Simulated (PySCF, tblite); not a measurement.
# C₆H₁₃AlS: geometry, infrared bands and NMR shifts

Wanted: the infrared bands and NMR shifts of C₆H₁₃AlS (`CC[S][AlH][CH]1CCC1`), by calculation.

Computed with tblite 0.8.0 and PySCF 2.14.0, with density-fitted response routines of our own, on a single molecule in the gas phase. Atoms count from 0, in the outputs and in this text.

## (1) Starting geometry

21 atoms, charge 0, multiplicity 1; geometry from: force field or distance geometry start.

Bonds of the start (Å): C0–C1 1.52, C1–S2 1.80, S2–Al3 2.27, Al3–C4 1.97, C4–C5 1.51, C5–C6 1.50, C6–C7 1.53, C7–C4 1.50, C0–H8 1.10, C0–H9 1.11, C0–H10 1.11, C1–H11 1.11, C1–H12 1.09, Al3–H13 1.61, C4–H14 1.11, C5–H15 1.12, C5–H16 1.10, C6–H17 1.11, C6–H18 1.12, C7–H19 1.11, C7–H20 1.10.

## (2) Geometry optimisation with GFN2-xTB

Job settings and geometry (Å):

```
{"job": {"kind": "relax", "xc": "GFN2-xTB", "basis": "xTB"}, "charge": 0, "multiplicity": 1}
C      3.907200     0.080300     0.319600
C      2.959800     0.022200    -0.865700
S      1.495700    -0.972800    -0.554800
Al     0.103000     0.038900     0.927900
C     -1.686700     0.739900     0.481100
C     -2.127700     0.582100    -0.954300
C     -2.816400    -0.691000    -0.559500
C     -2.847200    -0.135900     0.867500
H      3.396400     0.281200     1.278000
H      4.519200    -0.842000     0.398200
H      4.580900     0.951000     0.152300
H      3.520600    -0.395900    -1.732500
H      2.645500     1.045700    -1.091600
H      0.820400     0.668900     2.226400
H     -1.826200     1.744100     0.936800
H     -2.860200     1.375300    -1.233200
H     -1.337900     0.505800    -1.711800
H     -2.187800    -1.609300    -0.608500
H     -3.844100    -0.800800    -0.980700
H     -3.768800     0.463500     1.051300
H     -2.654500    -0.879700     1.652900
```

The run is started by

```
> OMP_NUM_THREADS=1 python probes_run.py task.json out
```

One launch serves the whole session: the jobs run in the order shown.

Standard output:

```text
step      E/eV     max force
  0    -646.52819    1.690
  1    -646.73522    1.253
  2    -646.83215    0.801
  3    -646.90013    0.569
  4    -646.93660    0.554
  5    -646.96358    0.427
  6    -646.97535    0.225
  7    -646.98207    0.182
  8    -646.98737    0.154
  9    -646.99107    0.135
 10    -646.99333    0.112
 11    -646.99535    0.114
 12    -646.99782    0.125
 13    -647.00073    0.153
 14    -647.00368    0.156
 15    -647.00628    0.128
 16    -647.00860    0.113
 17    -647.01105    0.142
 18    -647.01371    0.163
 19    -647.01648    0.138
 20    -647.01927    0.136
 21    -647.02191    0.119
 22    -647.02441    0.160
 23    -647.02719    0.192
 24    -647.03059    0.166
 25    -647.03418    0.132
 26    -647.03699    0.106
 27    -647.03859    0.073
 28    -647.03944    0.073
 29    -647.04024    0.072
 30    -647.04120    0.096
 31    -647.04209    0.082
 32    -647.04276    0.049
 33    -647.04324    0.041
 34    -647.04368    0.053
 35    -647.04415    0.058
 36    -647.04463    0.050
 37    -647.04508    0.050
 38    -647.04544    0.037
 39    -647.04570    0.028
 40    -647.04586    0.025
 41    -647.04599    0.025
 42    -647.04612    0.029
 43    -647.04627    0.034
 44    -647.04645    0.029
 45    -647.04660    0.031
 46    -647.04675    0.032
 47    -647.04691    0.030
 48    -647.04710    0.042
 49    -647.04732    0.043
 50    -647.04760    0.042
 51    -647.04798    0.046
 52    -647.04849    0.055
 53    -647.04913    0.069
 54    -647.04986    0.093
 55    -647.05067    0.090
 56    -647.05164    0.069
 57    -647.05298    0.099
 58    -647.05503    0.135
 59    -647.05787    0.144
 60    -647.06068    0.150
 61    -647.06082    0.216
 62    -647.06578    0.146
 63    -647.06839    0.128
 64    -647.07434    0.147
 65    -647.07666    0.120
 66    -647.07991    0.111
 67    -647.08395    0.162
 68    -647.08680    0.230
 69    -647.09094    0.218
 70    -647.09592    0.161
 71    -647.10184    0.223
 72    -647.10393    0.139
 73    -647.10787    0.121
 74    -647.11280    0.201
 75    -647.11566    0.099
 76    -647.11768    0.094
 77    -647.12306    0.127
 78    -647.12568    0.140
 79    -647.12912    0.142
 80    -647.13178    0.116
 81    -647.13325    0.107
 82    -647.13490    0.095
 83    -647.13698    0.097
 84    -647.13823    0.103
 85    -647.13989    0.111
 86    -647.14223    0.122
 87    -647.14462    0.106
 88    -647.14713    0.114
 89    -647.14922    0.082
 90    -647.15044    0.198
 91    -647.15206    0.096
 92    -647.15334    0.070
 93    -647.15466    0.083
 94    -647.15559    0.074
 95    -647.15721    0.063
 96    -647.15817    0.054
 97    -647.15899    0.051
 98    -647.15954    0.053
 99    -647.16015    0.056
100    -647.16084    0.057
101    -647.16160    0.054
102    -647.16224    0.051
103    -647.16278    0.045
104    -647.16335    0.047
105    -647.16403    0.050
106    -647.16471    0.058
107    -647.16534    0.050
108    -647.16594    0.052
109    -647.16655    0.059
110    -647.16712    0.049
111    -647.16763    0.048
112    -647.16813    0.047
113    -647.16869    0.065
114    -647.16923    0.055
115    -647.16964    0.038
116    -647.16993    0.036
117    -647.17020    0.039
118    -647.17051    0.044
119    -647.17083    0.034
120    -647.17108    0.034
121    -647.17126    0.033
122    -647.17141    0.031
123    -647.17154    0.024
124    -647.17163    0.021
125    -647.17171    0.020
126    -647.17180    0.020
127    -647.17193    0.022
128    -647.17210    0.027
129    -647.17225    0.024
130    -647.17237    0.019
131    -647.17247    0.022
132    -647.17259    0.019
133    -647.17270    0.024
134    -647.17280    0.020
135    -647.17288    0.019
136    -647.17296    0.019
137    -647.17304    0.014
138    -647.17311    0.015
139    -647.17315    0.016
140    -647.17319    0.016
141    -647.17325    0.019
142    -647.17333    0.021
143    -647.17342    0.020
144    -647.17351    0.021
145    -647.17359    0.023
146    -647.17368    0.020
147    -647.17377    0.017
148    -647.17385    0.018
149    -647.17391    0.017
150    -647.17395    0.012
151    -647.17398    0.010
152    -647.17399    0.009
```

Step by step: (not every step is listed)

| step | energy from step 0 (eV) | largest force (eV/Å) |
| --- | --- | --- |
| 0 | 0.0000 | 1.6901 |
| 1 | -0.2070 | 1.2528 |
| 2 | -0.3040 | 0.8009 |
| 3 | -0.3719 | 0.5694 |
| 4 | -0.4084 | 0.5540 |
| 5 | -0.4354 | 0.4271 |
| 6 | -0.4472 | 0.2247 |
| 7 | -0.4539 | 0.1815 |
| 8 | -0.4592 | 0.1538 |
| 21 | -0.4937 | 0.1188 |
| 34 | -0.5155 | 0.0530 |
| 47 | -0.5187 | 0.0298 |
| 60 | -0.5325 | 0.1503 |
| 73 | -0.5797 | 0.1210 |
| 86 | -0.6140 | 0.1218 |
| 99 | -0.6320 | 0.0556 |
| 112 | -0.6399 | 0.0468 |
| 125 | -0.6435 | 0.0196 |
| 138 | -0.6449 | 0.0154 |
| 147 | -0.6456 | 0.0171 |
| 148 | -0.6457 | 0.0185 |
| 149 | -0.6457 | 0.0171 |
| 150 | -0.6458 | 0.0122 |
| 151 | -0.6458 | 0.0099 |
| 152 | -0.6458 | 0.0091 |

Close pairs (by a distance rule), those that changed most:

| bond | before (Å) | after (Å) | change (Å) |
| --- | --- | --- | --- |
| Al3–H13 | 1.612 | 1.543 | -0.069 |
| S2–Al3 | 2.272 | 2.205 | -0.066 |
| C1–S2 | 1.797 | 1.843 | +0.046 |
| C4–C7 | 1.504 | 1.547 | +0.042 |
| C4–C5 | 1.510 | 1.550 | +0.041 |
| Al3–C4 | 1.973 | 2.002 | +0.029 |
| C5–C6 | 1.500 | 1.528 | +0.028 |
| C6–H18 | 1.116 | 1.089 | -0.028 |

The next job starts from the end point, and lists it.

## (3) Vibrational analysis with GFN2-xTB

Job settings and geometry (Å):

```
{"job": {"kind": "ir", "xc": "GFN2-xTB", "basis": "xTB"}, "charge": 0, "multiplicity": 1}
C      3.301249     0.225271     0.547467
C      3.179167     0.226419    -0.961252
S      1.474143    -0.137281    -1.560116
Al     0.248254    -0.066269     0.271854
C     -1.473886     0.954820     0.307313
C     -2.231261     0.532959    -0.978107
C     -2.696800    -0.711968    -0.223571
C     -2.400686     0.000127     1.095647
H      2.640033     0.983178     0.983509
H      3.019844    -0.747834     0.953258
H      4.326675     0.447771     0.841695
H      3.813526    -0.540575    -1.404958
H      3.453949     1.194444    -1.379368
H      0.531890    -1.043829     1.431238
H     -1.584262     2.012557     0.566291
H     -3.057132     1.201459    -1.220907
H     -1.635648     0.361762    -1.881712
H     -1.991548    -1.539355    -0.378055
H     -3.710507    -1.068085    -0.398106
H     -3.277911     0.496782     1.508861
H     -1.938007    -0.610706     1.878550
```

Standard output:

```text
mode    cm-1     km/mol
  1      23.9      2.22
  2      39.8      0.90
  3      60.3      3.94
  4      65.7      0.40
  5      91.6      1.41
  6     147.7     11.87
  7     200.8      7.83
  8     260.2      1.93
  9     274.3      0.76
 10     316.4      1.95
 11     413.5    112.77
 12     471.4     37.38
 13     595.3     11.68
 14     656.0    374.22
 15     668.2     98.38
 16     681.0      3.40
 17     792.3      4.14
 18     823.3      1.03
 19     852.9      8.22
 20     937.5      5.50
 21     979.1      0.28
 22    1004.3      2.78
 23    1008.0      3.97
 24    1011.9      7.21
 25    1020.6      1.14
 26    1027.8      0.24
 27    1081.1      0.28
 28    1081.8      0.33
 29    1147.0      0.33
 30    1171.5      0.66
 31    1199.5      1.90
 32    1206.8      1.14
 33    1217.1      0.03
 34    1230.9      0.39
 35    1251.8     21.14
 36    1255.2      2.73
 37    1262.2      0.02
 38    1392.2      5.18
 39    1459.3      0.62
 40    1459.7      0.31
 41    1460.6      2.00
 42    1469.6      9.45
 43    1471.9      0.55
 44    1486.3      0.77
 45    1773.9    317.36
 46    2880.1     42.35
 47    2904.0     62.74
 48    2906.9     60.48
 49    2909.8     30.43
 50    2921.1     71.34
 51    2981.8     40.71
 52    2982.4      5.62
 53    2984.4     52.83
 54    2993.1     22.27
 55    2997.1     20.76
 56    2999.4    106.35
 57    3006.5     28.58
```

The strongest bands and the atoms that carry them (share of the mass-weighted mode):

```
cm⁻¹  km/mol                                 atoms
 414   112.8                    H13 76 %, Al3 14 %
 656   374.2  H13 53 %, Al3 18 %, S2 10 %, C1 10 %
 668    98.4            C1 41 %, S2 21 %, H13 20 %
1774   317.4                              H13 96 %
2904    62.7                    H20 60 %, H16 29 %
2907    60.5                    H14 57 %, H16 26 %
2921    71.3                               H8 90 %
2999   106.3                    H18 74 %, H19 10 %
```

## (4) Shielding tensors: PBE0/pcSseg-1

Settings changed since step 3:

```diff
@@ -1,2 +1,2 @@
-{"job": {"kind": "ir", "xc": "GFN2-xTB", "basis": "xTB"}, "charge": 0, "multiplicity": 1}
+{"job": {"kind": "nmr", "xc": "PBE0", "basis": "pcSseg-1"}, "charge": 0, "multiplicity": 1}
 C      3.301249     0.225271     0.547467
```

With the program's defaults for keys left out, this is: GIAO PBE0/pcSseg-1 NMR shielding, non-relativistic, gas phase.

Standard output:

```text
coarse grid: 17824 points
cycle   1  E = -876.3574251251  dE =  7.322e-01  |g| = 4.661e-01  |ddm| = 4.034e+00
cycle   2  E = -876.3365630207  dE =  2.086e-02  |g| = 5.643e-01  |ddm| = 1.117e+00
cycle   3  E = -876.4207656618  dE = -8.420e-02  |g| = 6.066e-02  |ddm| = 6.391e-01
cycle   4  E = -876.4215041490  dE = -7.385e-04  |g| = 2.653e-02  |ddm| = 8.987e-02
cycle   5  E = -876.4216767705  dE = -1.726e-04  |g| = 5.574e-03  |ddm| = 3.441e-02
cycle   6  E = -876.4216845647  dE = -7.794e-06  |g| = 1.676e-03  |ddm| = 7.987e-03
final grid: 160720 points
cycle   7  E = -876.4714473605  dE = -4.094e-05  |g| = 1.095e-02  |ddm| = 4.089e-02
cycle   8  E = -876.4714227073  dE =  2.465e-05  |g| = 1.469e-02  |ddm| = 2.173e-02
cycle   9  E = -876.4714777863  dE = -5.508e-05  |g| = 5.991e-04  |ddm| = 1.321e-02
cycle  10  E = -876.4714778674  dE = -8.114e-08  |g| = 2.395e-04  |ddm| = 9.249e-04
cycle  11  E = -876.4714778813  dE = -1.392e-08  |g| = 4.747e-05  |ddm| = 2.573e-04
cycle  12  E = -876.4714778819  dE = -5.543e-10  |g| = 1.317e-05  |ddm| = 6.661e-05
converged SCF energy = -876.4714778819

GIAO shielding tensors (ppm)
atom      isotropic    diamagn.    paramagn.     s11        s22        s33       span
  0 C      158.472     251.694     -93.222    140.257    158.041    177.118     36.862
  1 C      155.824     248.741     -92.917    137.074    155.018    175.380     38.306
  2 S      571.479    1061.017    -489.537    441.409    577.376    695.652    254.242
  3 Al     289.676     796.569    -506.893    240.991    290.095    337.942     96.950
  4 C      161.304     248.569     -87.265    148.571    158.275    177.066     28.495
  5 C      159.541     250.028     -90.488    145.550    157.781    175.291     29.741
  6 C      157.976     256.315     -98.340    145.789    161.926    166.213     20.424
  7 C      160.342     252.316     -91.974    146.373    161.768    172.884     26.510
  8 H       30.826      31.596      -0.770     26.938     30.989     34.550      7.611
  9 H       29.268      30.461      -1.193     25.621     28.650     33.533      7.912
 10 H       29.735      26.535       3.200     24.935     26.641     37.630     12.696
 11 H       28.551      28.705      -0.153     22.813     27.221     35.619     12.806
 12 H       28.709      29.551      -0.843     22.563     27.397     36.165     13.602
 13 H       25.923      30.837      -4.914     22.329     25.792     29.648      7.319
 14 H       29.876      32.578      -2.702     25.908     27.457     36.262     10.353
 15 H       29.289      31.205      -1.916     26.464     26.775     34.629      8.164
 16 H       29.549      31.143      -1.594     24.283     29.797     34.567     10.284
 17 H       30.345      31.720      -1.375     27.804     29.650     33.581      5.777
 18 H       29.599      29.915      -0.317     25.442     26.172     37.182     11.741
 19 H       29.237      31.161      -1.924     26.425     26.681     34.605      8.181
 20 H       29.458      30.795      -1.337     25.289     27.737     35.347     10.058
```

It took 77 s on 1 thread of Arm Neoverse N1, shared host; peak memory 0.96 GiB.

Shifts follow as δ = σ(reference) − σ, with reference shieldings (ppm) from runs at the same level and on the same kind of geometry: 1H TMS 31.72, 13C TMS 186.9, 33S CS2 504, 27Al AlH4- 490.0. The references are single molecules in the gas phase. Shifts against hydride references such as AlH4− lie on their own scale. Atoms listed in one row are averaged.

```
      atoms                              environment  σ (ppm)  δ (ppm)
         C1                      sp3 CH2 bonded to S    155.8     31.1
         C6                        sp3 CH2 in a ring    158.0     28.9
         C0                            methyl carbon    158.5     28.5
     C5, C7                        sp3 CH2 in a ring    159.9     27.0
         C4                      sp3 CH bonded to Al    161.3     25.6
        H13  hydrogen on an aluminium bonded to C, S    25.92     5.79
   H11, H12       hydrogen on an sp3 CH2 bonded to S    28.63     3.09
   H15, H19         hydrogen on an sp3 CH2 in a ring    29.26     2.45
   H16, H20         hydrogen on an sp3 CH2 in a ring    29.50     2.21
        H18         hydrogen on an sp3 CH2 in a ring    29.60     2.12
        H14       hydrogen on an sp3 CH bonded to Al    29.88     1.84
H8, H9, H10              hydrogen on a methyl carbon    29.94     1.77
        H17         hydrogen on an sp3 CH2 in a ring    30.35     1.37
         S2                   sulfur bonded to C, Al      571      -68
        Al3              aluminium bonded to C, S, H    289.7    200.3
```

Charges from the same density, by scheme (e):

| atoms | Mulliken | IAO | Hirshfeld | ESP fit |
| --- | --- | --- | --- | --- |
| C0 | -0.34 | -0.41 | -0.11 | -0.44 |
| C1 | -0.33 | -0.31 | -0.06 | 0.01 |
| S2 | -0.37 | -0.27 | -0.18 | -0.48 |
| Al3 | 0.83 | 0.74 | 0.45 | 0.76 |
| C4 | -0.60 | -0.44 | -0.17 | -0.53 |
| C5, C7 | -0.16 | -0.26 | -0.08 | -0.07 |
| C6 | -0.29 | -0.25 | -0.07 | -0.08 |

Mayer bond orders: C0–C1 1.05, C1–S2 1.00, S2–Al3 0.96, Al3–C4 0.81, C4–C5 0.96, C5–C6 1.00, C6–C7 1.00, C7–C4 0.95.

Ring of atoms C4, C5, C6, C7: NICS(0) -1.7, NICS(1) -1.6, NICS(1)zz 2.3 ppm (means of both faces; NICS(1) differs between them: -2.7 and -0.5).

## (5) What came out

| quantity | value |
| --- | --- |
| strongest single infrared mode (GFN2-xTB) | 656 cm⁻¹, 374 km/mol |
| zero-point energy (GFN2-xTB) | 107.2 kcal/mol |
| 13C shifts against TMS (PBE0/pcSseg-1, means over atoms taken as alike) | 31.1, 28.9, 28.5, 27.0, 25.6 ppm |
| 1H shifts against TMS (PBE0/pcSseg-1, means over atoms taken as alike) | 5.79, 3.09, 2.45, 2.21, 2.12, 1.84, 1.77, 1.37 ppm |
| 33S shifts against CS2 (PBE0/pcSseg-1) | -68 ppm |
| 27Al shifts against AlH4- (PBE0/pcSseg-1) | 200.3 ppm |

Relaxing lowered the energy by 0.646 eV in 152 steps; the close pair that moved most is Al3–H13, from 1.612 to 1.543 Å. No mode is imaginary among the 57: a minimum at this level. The strongest single mode, at 656 cm⁻¹, moves mainly H13. GFN2-xTB is a fitted tight-binding method: band positions and strengths are rough. Its intensities can rank the bands wrongly. At PBE0/pcSseg-1: Shielding is most anisotropic at S2 (span 254 ppm, paramagnetic term -490 ppm).
